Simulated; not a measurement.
# TeS2: what a guessed cell relaxes into

Aim: relax a trial structure of TeS2 and see where it ends.

Method: DFT PBE, scalar-relativistic, plane waves, PAW.

**1. The system as given**

Symmetry: I4/mmm, No. 139, tetragonal system. Conventional cell: a = 5.002 Å, b = 5.002 Å, c = 6.485 Å, α = 90.00°, β = 90.00°, γ = 90.00°. Around Te (site symmetry 4/mmm) lie 8 S at 2.98 Å. Around S (site symmetry -4m2) lie 4 Te at 2.98 Å and 2 S at 3.24 Å.

Structure file:

```xyz
3
Lattice="-2.5009 2.5009 3.2424 2.5009 -2.5009 3.2424 2.5009 2.5009 -3.2424" Properties=species:S:1:pos:R:3 pbc="T T T"
Te    0.0000    0.0000    0.0000
S     0.0000    2.5009    1.6212
S     2.5009    0.0000    1.6212
```

The cell is invented: species swapped into a database cell of Ag2Te (I4/mmm, No. 139), with S on the Ag sites. Lengths come from tabulated atomic sizes and are only a guess.

**2. Probe: one point on a coarse mesh**

Input file input.yaml:

```yaml
crystal:
  lattice:
    - [-2.50092431, 2.50092431, 3.24239953]
    - [2.50092431, -2.50092431, 3.24239953]
    - [2.50092431, 2.50092431, -3.24239953]
  atoms:
    - { symbol: Te, position: [0.0, 0.0, 0.0] }
    - { symbol: S, position: [0.75, 0.25, 0.5] }
    - { symbol: S, position: [0.25, 0.75, 0.5] }
basis:
  ecutwfc: 420
kpoints:
  mp_grid: { grid: [6, 6, 6] }
hamiltonian:
  xc: pbe
scf:
  occupations: { method: gaussian, width: 0.1 }
  lower_state_search: "off"
output:
  forces: true
  stress: true
  eigenvalues: true
```

Command:

```
$ dft run input.yaml --threads 1 --pin off --max-ram 2048MiB --backend cpu --events-out ev --progress --plain --runs-dir out
```

The program printed:

```text
[... 31 lines left out ...]
SCF 1 converged in 6 iterations: F = -8782.569955 eV  dr2 = 2.03e-9
SCF converged after 6 iterations
Free energy (F): -8782.569955 eV
Harris-Foulkes:  -8782.569955 eV  (|F-HF|=3.94e-9)
Internal energy: -8782.563859 eV  (E = F + TS)
E sigma→0 (E₀):  -8782.566907 eV
Entropy (-TS):   -0.006096 eV (-2.032 meV/atom)
Fermi energy:    6.066539 eV
--- Per-component energies (eV) ---
  E_band       = -316.580023
  E_kinetic    = 384.053471
  E_local      = -1725.140530  (includes V_loc(G=0)·N_el)
  E_nonlocal   = -253.503973
  E_hartree    = 969.243957
  E_xc         = -313.880449
  E_vxc        = -272.689378  (∫ρ·V_xc dr)
  E_paw        = -5861.392663  (= ΣΔE_a)
  E_vpaw       = -387.785510  (= ΣTr[D̂ρ^β])
  E_aug_tail   = -0.000189  (compensation charges beyond the density's cutoff)
  E_ewald      = -1981.943482
  E_smearing   = -0.006096  (= −TS)
  E_closure    = 0.000000  (closes the sum)
  Σ components = -8782.569955   (vs F -8782.569955, Δ=0.00e0)
--- Forces (eV/Å), atoms counted from 1 ---
  atom   1  Te    -0.00000000     0.00000000    -0.00000000
  atom   2  S     -0.00000000     0.00000000    -0.00000000
  atom   3  S      0.00000000    -0.00000000     0.00000000
  max |Σ_I F_I| component: 6.94e-18 eV/Å
--- Stress (GPa, compression-positive) ---
       -7.727755      -0.000000       0.000000
       -0.000000      -7.727755      -0.000000
        0.000000      -0.000000      -4.800828
  P = ⅓ Tr σ = -6.7521 GPa (-67.521 kbar)
--- Band table (eV; the first three rows and the last of 30) ---
  k-point 0: bands = ["-32.3146", "-32.3010", "-32.2873", "-32.2819", "-32.2819", "-8.1419", "-4.9836", "-3.0102", "2.8062", "2.8062", "2.8366", "3.3666", "3.3666", "3.4547", "6.6121", "6.6121", "6.7837", "11.3549"]
  k-point 1: bands = ["-32.3146", "-32.3009", "-32.2873", "-32.2819", "-32.2818", "-7.9072", "-5.1020", "-3.5541", "1.8457", "2.2349", "3.1514", "3.8544", "3.8760", "4.7342", "6.0345", "6.9551", "7.0813", "11.9350"]
  k-point 2: bands = ["-32.3146", "-32.3008", "-32.2872", "-32.2820", "-32.2816", "-7.2339", "-5.3188", "-4.7481", "1.1692", "1.4650", "3.6449", "4.7407", "5.0640", "5.4534", "5.7495", "7.4957", "7.8206", "12.0881"]
  k-point 29: bands = ["-32.3144", "-32.3012", "-32.2874", "-32.2815", "-32.2815", "-6.0803", "-5.7725", "-5.6736", "0.8342", "0.8342", "3.1580", "5.2426", "5.4375", "5.4375", "6.4577", "8.3433", "8.3433", "11.8079"]
```

Run time: 2.5 s. Hardware: 1 thread of Intel Xeon Platinum 8375C at 2.90GHz (Ice Lake), shared host; peak memory 0.4 GiB.

Read-out: pressure -6.8 GPa, largest force 0.00 eV/Å, gap on this mesh none (metal). A cheap, loose relaxation comes first.

**3. Rough relaxation on the coarse mesh**

input.yaml, as its differences from that of step 2:

```diff
@@ -22 +22,6 @@
   eigenvalues: true
+relax:
+  adjacent_minimum: "off"
+  f_tol: 0.04
+  max_steps: 70
+  cell: { stress_tol: 0.4 }
```

Command:

```
$ dft run input.yaml --threads 1 --pin off --max-ram 2048MiB --backend cpu --events-out ev --progress --plain --runs-dir out
```

The program printed:

```text
Warning: RAYON_NUM_THREADS=1 ignored (pool sized by the plan → 1); use --threads N
Engine: dft, x86_64-unknown-linux-gnu
Pseudopotentials: kind: paw
Pseudopotential: Te, paw, valence charge 16, recommended cutoff 420 eV (normal), Te.paw
Pseudopotential: S, paw, valence charge 6, recommended cutoff 420 eV (normal), S.paw
Functional definition: PBE
  parameter kappa = 0.804
  parameter beta = 0.06672455060314922
  exchange = pbe_x(kappa = kappa, mu = beta*pi^2/3)
  correlation = pbe_c(beta = beta)
Crystal: 3 atoms, lattice volume = 81.120 Å³
Basis set: ecut = 420 eV, 1551 PW (Γ), exchange–correlation on 72×72×72 points (8 copies of the dense FFT grid, shifted against one another)
Bands: 18, of which v1, the nominal top of the filled ones, is band 14 counted from 1 (13 counted from 0)
Symmetry: 16 space group operations
Space group: I4/mmm (ITA 139), of the structure as read, at distance tolerance 4.3e-5 Å
k-points: 30 of 216
Non-local potential: Te, projectors of the file, l = 0: 2, l = 1: 2, l = 2: 2, l = 3: 2
Non-local potential: S, projectors of the file, l = 0: 2, l = 1: 2, l = 2: 2
PAW form: soft (Blöchl's): semilocal exchange-correlation on the pseudo side does not see the compensation charge
PAW one-centre angular grid: Te, 590 points (default); XC on 64 Gauss nodes
PAW one-centre angular grid: S, 110 points (default); XC on 64 Gauss nodes
Initial density: superposition of atomic densities (neutral atoms: chi_scale 0, normalization atom), corrected by the library's trained network
Initial wavefunctions: pseudopotential atomic-orbital guess
Functional: x = pbe(κ = 0.804, μ = 0.2195149727645171), c = pbe(β = 0.06672455060314922)
SCF iter   1: F=—  HF=-8782.571996 eV  |F-HF|=—  |Δ(HF+E_count)|=         —  Δρ=2.63e-3  dr2=9.95e-3  ethr=1.77e-3  ⟨swp⟩=6.3  Hψ=2908  notcnv=0
preconditioner: auto → LDOS  [metal: Δε(μ)=0.034 eV  Ē_g=8.174 eV  σ=0.100 eV  W_gap=0.19  n_scr=14 (ndim 8)  ℏωp=17.5 eV  f_vac=0.062  D(μ)=1.19/eV (n_scr^D=8)  β→1.0]
SCF iter   2: F=—  HF=-8782.571863 eV  |F-HF|=—  |Δ(HF+E_count)|=   1.33e-4  Δρ=2.15e-3  dr2=9.03e-3  ethr=3.55e-5  ⟨swp⟩=2.0  Hψ=1137  notcnv=0
SCF iter   3: F=—  HF=-8782.569870 eV  |F-HF|=—  |Δ(HF+E_count)|=   1.99e-3  Δρ=2.41e-4  dr2=4.94e-5  ethr=3.23e-5  ⟨swp⟩=2.0  Hψ=702  notcnv=0
SCF iter   4: F=—  HF=-8782.569958 eV  |F-HF|=—  |Δ(HF+E_count)|=   8.79e-5  Δρ=9.59e-5  dr2=4.90e-6  ethr=1.76e-7  ⟨swp⟩=2.0  Hψ=964  notcnv=0
SCF iter   5: F=—  HF=-8782.569955 eV  |F-HF|=—  |Δ(HF+E_count)|=   3.40e-6  Δρ=2.89e-5  dr2=1.18e-6  ethr=1.75e-8  ⟨swp⟩=2.0  Hψ=931  notcnv=0
SCF iter   6: F=-8782.569955 eV  HF=-8782.569955 eV  |F-HF|=3.94e-9  |Δ(HF+E_count)|=   2.16e-8  Δρ=1.55e-6  dr2=2.03e-9  ethr=3.57e-10  ⟨swp⟩=4.9  Hψ=2892  notcnv=0
SCF 1 converged in 6 iterations: F = -8782.569955 eV  dr2 = 2.03e-9
relax step   1: F+E_penalty+E_count = -8782.56995472 eV  Δ(F+E_penalty+E_count) = +0.000e0 eV  max|allowed force component| = 4.626e-17 eV/Å  Δτ_max = 0.0000 Å  P = -6.752 GPa  Ω = 81.120 Å³  (6 SCF iters, dr2 threshold 1.00e-7 eV, accepted)
Crystal: 3 atoms, lattice volume = 71.630 Å³
Basis set: ecut = 420 eV, 1411 PW (Γ), exchange–correlation on 72×72×72 points (8 copies of the dense FFT grid, shifted against one another)
Initial density: handed on by an earlier stage of this run
Initial wavefunctions: those handed on with the density
iter 1 solved again at ethr=1.61e-4 eV; its pass at ethr=3.10e-3 eV (dr2=4.51e-2 eV) is discarded
SCF iter   1: F=—  HF=-8782.858035 eV  |F-HF|=—  |Δ(HF+E_count)|=         —  Δρ=6.04e-3  dr2=4.47e-2  ethr=1.61e-4  ⟨swp⟩=2.0  Hψ=3498  notcnv=0
preconditioner: auto → none  [insulator: Δε(μ)=0.115 eV  Ē_g=8.747 eV  σ=0.100 eV  W_gap=0.57  n_scr=14 (ndim 8)  ℏωp=18.6 eV  f_vac=0.046  D(μ)=0.69/eV (n_scr^D=0)  ε∞_Penn≈5.5]
SCF iter   2: F=—  HF=-8782.851886 eV  |F-HF|=—  |Δ(HF+E_count)|=   6.15e-3  Δρ=3.25e-3  dr2=1.56e-2  ethr=1.60e-4  ⟨swp⟩=2.0  Hψ=894  notcnv=0
SCF iter   3: F=—  HF=-8782.848067 eV  |F-HF|=—  |Δ(HF+E_count)|=   3.82e-3  Δρ=1.22e-3  dr2=1.01e-3  ethr=5.58e-5  ⟨swp⟩=2.4  Hψ=736  notcnv=0
SCF iter   4: F=—  HF=-8782.848144 eV  |F-HF|=—  |Δ(HF+E_count)|=   7.72e-5  Δρ=3.08e-4  dr2=4.78e-5  ethr=3.61e-6  ⟨swp⟩=2.8  Hψ=843  notcnv=0
SCF iter   5: F=—  HF=-8782.848167 eV  |F-HF|=—  |Δ(HF+E_count)|=   2.23e-5  Δρ=3.13e-5  dr2=4.00e-7  ethr=1.71e-7  ⟨swp⟩=2.7  Hψ=811  notcnv=0
SCF iter   6: F=-8782.848167 eV  HF=-8782.848167 eV  |F-HF|=8.37e-9  |Δ(HF+E_count)|=   4.61e-7  Δρ=4.39e-6  dr2=6.66e-9  ethr=1.07e-9  ⟨swp⟩=6.6  Hψ=2562  notcnv=0
SCF 2 converged in 6 iterations: F = -8782.848167 eV  dr2 = 6.66e-9
relax step   2: F+E_penalty+E_count = -8782.84816720 eV  Δ(F+E_penalty+E_count) = -2.782e-1 eV  max|allowed force component| = 4.395e-17 eV/Å  Δτ_max = 0.0000 Å  P = -1.054 GPa  Ω = 71.630 Å³  energy of the carried Pulay correction = +8.062e-4 eV  (6 SCF iters, dr2 threshold 3.00e-7 eV, accepted)
Crystal: 3 atoms, lattice volume = 69.663 Å³
Basis set: ecut = 420 eV, 1379 PW (Γ), exchange–correlation on 72×72×72 points (8 copies of the dense FFT grid, shifted against one another)
iter 1 solved again at ethr=2.37e-5 eV; its pass at ethr=3.10e-3 eV (dr2=6.63e-3 eV) is discarded
SCF iter   1: F=—  HF=-8782.872578 eV  |F-HF|=—  |Δ(HF+E_count)|=         —  Δρ=2.97e-3  dr2=6.49e-3  ethr=2.37e-5  ⟨swp⟩=2.0  Hψ=3622  notcnv=0
preconditioner: auto → Kerker (q_TF=auto, 2.344 Å⁻¹)  [metal: Δε(μ)=0.026 eV  Ē_g=8.875 eV  σ=0.100 eV  W_gap=0.14  n_scr=14 (ndim 8)  ℏωp=18.9 eV  f_vac=0.047  D(μ)=1.02/eV (n_scr^D=0)]
SCF iter   2: F=—  HF=-8782.871609 eV  |F-HF|=—  |Δ(HF+E_count)|=   9.69e-4  Δρ=1.48e-3  dr2=1.24e-3  ethr=2.32e-5  ⟨swp⟩=1.0  Hψ=540  notcnv=0
SCF iter   3: F=—  HF=-8782.871611 eV  |F-HF|=—  |Δ(HF+E_count)|=   1.22e-6  Δρ=3.35e-4  dr2=7.40e-5  ethr=4.42e-6  ⟨swp⟩=2.5  Hψ=800  notcnv=0
SCF iter   4: F=—  HF=-8782.871647 eV  |F-HF|=—  |Δ(HF+E_count)|=   3.63e-5  Δρ=9.04e-5  dr2=1.23e-5  ethr=2.64e-7  ⟨swp⟩=2.5  Hψ=772  notcnv=0
SCF iter   5: F=—  HF=-8782.871654 eV  |F-HF|=—  |Δ(HF+E_count)|=   6.71e-6  Δρ=3.43e-5  dr2=1.90e-6  ethr=4.40e-8  ⟨swp⟩=2.5  Hψ=864  notcnv=0
SCF iter   6: F=-8782.871657 eV  HF=-8782.871656 eV  |F-HF|=7.07e-7  |Δ(HF+E_count)|=   2.49e-6  Δρ=1.49e-5  dr2=2.88e-7  ethr=1.07e-9  ⟨swp⟩=7.0  Hψ=2758  notcnv=0
SCF 3 converged in 6 iterations: F = -8782.871657 eV  dr2 = 2.88e-7
relax step   3: F+E_penalty+E_count = -8782.87165686 eV  Δ(F+E_penalty+E_count) = -2.349e-2 eV  max|allowed force component| = 2.544e-17 eV/Å  Δτ_max = 0.0000 Å  P = +0.730 GPa  Ω = 69.663 Å³  energy of the carried Pulay correction = +9.898e-4 eV  (6 SCF iters, dr2 threshold 3.00e-7 eV, accepted)
Crystal: 3 atoms, lattice volume = 70.391 Å³
iter 1 solved again at ethr=1.69e-6 eV; its pass at ethr=3.10e-3 eV (dr2=4.73e-4 eV) is discarded
SCF iter   1: F=—  HF=-8782.875029 eV  |F-HF|=—  |Δ(HF+E_count)|=         —  Δρ=8.48e-4  dr2=4.68e-4  ethr=1.69e-6  ⟨swp⟩=2.1  Hψ=3699  notcnv=0
preconditioner: auto → Kerker (q_TF=auto, 2.340 Å⁻¹)  [metal: Δε(μ)=0.072 eV  Ē_g=8.817 eV  σ=0.100 eV  W_gap=0.39  n_scr=14 (ndim 8)  ℏωp=18.8 eV  f_vac=0.051  D(μ)=0.88/eV (n_scr^D=0)]
SCF iter   2: F=—  HF=-8782.874983 eV  |F-HF|=—  |Δ(HF+E_count)|=   4.59e-5  Δρ=4.49e-4  dr2=1.04e-4  ethr=1.67e-6  ⟨swp⟩=1.0  Hψ=540  notcnv=0
SCF iter   3: F=—  HF=-8782.874996 eV  |F-HF|=—  |Δ(HF+E_count)|=   1.31e-5  Δρ=9.56e-5  dr2=6.41e-6  ethr=3.72e-7  ⟨swp⟩=2.5  Hψ=792  notcnv=0
SCF iter   4: F=—  HF=-8782.874999 eV  |F-HF|=—  |Δ(HF+E_count)|=   3.50e-6  Δρ=2.64e-5  dr2=1.11e-6  ethr=2.29e-8  ⟨swp⟩=2.4  Hψ=827  notcnv=0
SCF iter   5: F=-8782.875000 eV  HF=-8782.875000 eV  |F-HF|=2.16e-7  |Δ(HF+E_count)|=   5.32e-7  Δρ=1.01e-5  dr2=1.63e-7  ethr=1.07e-9  ⟨swp⟩=6.7  Hψ=2555  notcnv=0
SCF 4 converged in 5 iterations: F = -8782.875000 eV  dr2 = 1.63e-7
relax step   4: F+E_penalty+E_count = -8782.87500014 eV  Δ(F+E_penalty+E_count) = -3.343e-3 eV  max|allowed force component| = 5.551e-17 eV/Å  Δτ_max = 0.0000 Å  P = +0.050 GPa  Ω = 70.391 Å³  energy of the carried Pulay correction = +9.246e-4 eV  (5 SCF iters, dr2 threshold 3.00e-7 eV, accepted)
Basis set: ecut = 420 eV, 1379 PW (Γ), exchange–correlation on 64×64×64 points (8 copies of the dense FFT grid, shifted against one another)
Initial wavefunctions: pseudopotential atomic-orbital guess (no wavefunctions were taken with the density)
iter 1 solved again at ethr=1.95e-7 eV; its pass at ethr=3.10e-3 eV (dr2=5.45e-5 eV) is discarded
SCF iter   1: F=—  HF=-8782.874126 eV  |F-HF|=—  |Δ(HF+E_count)|=         —  Δρ=9.30e-5  dr2=9.52e-7  ethr=1.95e-7  ⟨swp⟩=3.1  Hψ=4411  notcnv=0
preconditioner: auto → Kerker (q_TF=auto, 2.340 Å⁻¹)  [metal: Δε(μ)=0.071 eV  Ē_g=8.819 eV  σ=0.100 eV  W_gap=0.38  n_scr=14 (ndim 8)  ℏωp=18.8 eV  f_vac=0.051  D(μ)=0.90/eV (n_scr^D=0)]
SCF iter   2: F=—  HF=-8782.874091 eV  |F-HF|=—  |Δ(HF+E_count)|=   3.48e-5  Δρ=4.79e-5  dr2=3.35e-7  ethr=3.40e-9  ⟨swp⟩=2.1  Hψ=890  notcnv=0
SCF iter   3: F=—  HF=-8782.874092 eV  |F-HF|=—  |Δ(HF+E_count)|=   7.57e-7  Δρ=1.08e-5  dr2=6.77e-8  ethr=1.20e-9  ⟨swp⟩=2.0  Hψ=928  notcnv=0
SCF iter   4: F=—  HF=-8782.874092 eV  |F-HF|=—  |Δ(HF+E_count)|=   7.83e-8  Δρ=3.12e-6  dr2=1.80e-8  ethr=2.42e-10  ⟨swp⟩=2.2  Hψ=727  notcnv=0
SCF iter   5: F=—  HF=-8782.874092 eV  |F-HF|=—  |Δ(HF+E_count)|=   2.86e-8  Δρ=1.49e-6  dr2=3.16e-9  ethr=6.42e-11  ⟨swp⟩=2.0  Hψ=708  notcnv=0
SCF iter   6: F=-8782.874092 eV  HF=-8782.874092 eV  |F-HF|=8.37e-11  |Δ(HF+E_count)|=   7.29e-9  Δρ=2.76e-7  dr2=5.80e-11  ethr=6.86e-12  ⟨swp⟩=5.5  Hψ=2122  notcnv=0
SCF 5 converged in 6 iterations: F = -8782.874092 eV  dr2 = 5.80e-11
relax step   5: F+E_penalty+E_count = -8782.87409234 eV  Δ(F+E_penalty+E_count) = +9.078e-4 eV  max|allowed force component| = 5.551e-17 eV/Å  Δτ_max = 0.0000 Å  P = +0.050 GPa  Ω = 70.391 Å³  stress off target by 1.00e-1 GPa  SCF on the basis re-selected at this cell (its energy is not comparable with the rows above)  (6 SCF iters)
basis re-selected at this cell: Δ(F+E_penalty+E_count) = +9.078e-4 eV, ΔP = -0.000 GPa vs the last step (what re-selecting the basis moved, of the pressure what is left beyond the Pulay correction that the steps carried, after the strain that the cell walked since its last selection, with what the two solves' SCF thresholds leave and, on support functions, any second-order correction that the steps lacked; it is no measure of the basis error at this ecutwfc). The dense FFT grid was sized anew with the basis: this SCF ran on 32×32×32 points, the steps before it on 36×36×36, so part of this shift can come from that change (see relax.cell in the input reference). This SCF's stress stands 1.00e-1 GPa from its target on what of the cell is left free (relax.cell.stress_tol is 4.00e-1 GPa) and its largest allowed force component is 5.55e-17 eV/Å (relax.f_tol is 4.00e-2 eV/Å): within both
SCF converged after 6 iterations
Free energy (F): -8782.874092 eV
Harris-Foulkes:  -8782.874092 eV  (|F-HF|=8.37e-11)
Internal energy: -8782.869614 eV  (E = F + TS)
E sigma→0 (E₀):  -8782.871853 eV
Entropy (-TS):   -0.004479 eV (-1.493 meV/atom)
Fermi energy:    7.792575 eV
--- Per-component energies (eV) ---
  E_band       = -271.998491
  E_kinetic    = 390.434932
  E_local      = -1585.644855  (includes V_loc(G=0)·N_el)
  E_nonlocal   = -253.323296
  E_hartree    = 920.529091
  E_xc         = -316.993880
  E_vxc        = -276.883896  (∫ρ·V_xc dr)
  E_paw        = -5861.461666  (= ΣΔE_a)
  E_vpaw       = -387.639311  (= ΣTr[D̂ρ^β])
  E_aug_tail   = -0.000193  (compensation charges beyond the density's cutoff)
  E_ewald      = -2076.409746
  E_smearing   = -0.004479  (= −TS)
  E_closure    = -0.000000  (closes the sum)
  Σ components = -8782.874092   (vs F -8782.874092, Δ=0.00e0)
--- Forces (eV/Å), atoms counted from 1 ---
  atom   1  Te     0.00000000    -0.00000000    -0.00000000
  atom   2  S      0.00000000     0.00000000    -0.00000000
  atom   3  S      0.00000000    -0.00000000     0.00000000
  max |Σ_I F_I| component: 5.55e-17 eV/Å
--- Stress (GPa, compression-positive) ---
        0.100276      -0.000000      -0.000000
       -0.000000       0.100276      -0.000000
        0.000000       0.000000      -0.049462
  P = ⅓ Tr σ = 0.0504 GPa (0.504 kbar)
--- Band table (eV; the first three rows and the last of 30) ---
  k-point 0: bands = ["-30.5426", "-30.5417", "-30.5293", "-30.5293", "-30.5287", "-7.2708", "-3.1692", "-0.5122", "4.4549", "4.4793", "4.4793", "4.4972", "4.4972", "4.5138", "8.5406", "8.5463", "8.5463", "13.1922"]
  k-point 1: bands = ["-30.5425", "-30.5417", "-30.5295", "-30.5291", "-30.5285", "-6.9737", "-3.3867", "-1.3160", "3.1852", "3.1979", "4.9481", "5.2200", "5.8250", "5.8569", "7.7579", "9.0936", "9.0967", "13.5163"]
  k-point 2: bands = ["-30.5424", "-30.5417", "-30.5297", "-30.5288", "-30.5282", "-6.1124", "-3.7618", "-2.9585", "2.3051", "2.3143", "5.2674", "6.8917", "6.9059", "6.9420", "7.3940", "10.1683", "10.1799", "14.4033"]
  k-point 29: bands = ["-30.5427", "-30.5414", "-30.5292", "-30.5286", "-30.5286", "-5.0541", "-4.3592", "-3.9143", "2.0104", "2.0104", "5.1441", "7.4324", "7.4324", "7.7205", "7.9650", "10.5310", "10.5310", "13.6310"]
--- Relaxed structure (4 steps of the walk, 4 accepted, 1 SCFs on fresh bases) ---
  F+E_penalty+E_count = -8782.87409234 eV   max|allowed force component| = 5.551e-17 eV/Å   (the final SCF, on the basis selected at the relaxed cell)
  cell:  # Å, volume = 70.3910 Å³
    - [-2.31526074911556, 2.3152607491155606, 3.2828984194768993]
    - [2.31526074911556, -2.3152607491155606, 3.2828984194768993]
    - [2.31526074911556, 2.3152607491155606, -3.2828984194768993]
  atoms:
    - { symbol: Te, position: [1.6043763842434113e-33, 7.203803859820671e-34, 2.395292242112863e-33] }
    - { symbol: S, position: [0.7499999999999999, 0.25000000000000006, 0.49999999999999994] }
    - { symbol: S, position: [0.25000000000000006, 0.75, 0.5] }
```

Wall time 14 s (1 thread of Intel Xeon Platinum 8375C at 2.90GHz (Ice Lake), shared host); peak memory 0.41 GiB.

Step by step:

| step | E - E(step 1) (eV/cell) | largest force component (eV/Å) | pressure (GPa) | volume (Å³) |
| --- | --- | --- | --- | --- |
| 1 | 0.0000 | 0.0000 | -6.75 | 81.12 |
| 2 | -0.2782 | 0.0000 | -1.05 | 71.63 |
| 3 | -0.3017 | 0.0000 | 0.73 | 69.66 |
| 4 | -0.3050 | 0.0000 | 0.05 | 70.39 |
| 5 | -0.3041 | 0.0000 | 0.05 | 70.39 |

Step 1 is the start. Step 5 repeats the geometry before it on a plane-wave basis chosen anew for that cell, so its energy need not be comparable with the rows above.

Lengths and angles in the start's conventional setting:

|  | before | after | change |
| --- | --- | --- | --- |
| a (Å) | 5.002 | 4.631 | -7.4 % |
| b (Å) | 5.002 | 4.631 | -7.4 % |
| c (Å) | 6.485 | 6.566 | +1.2 % |
| volume (Å³/atom) | 27.04 | 23.46 | -13.2 % |
| shortest distance (Å) | 2.980 | 2.838 | -4.8 % |
| space group (0.01 Å) | I4/mmm | I4/mmm | same |

Forces and stress were held to the start's 16 operations: a distortion of lower symmetry was not tested.

[end of part 1 of 2]
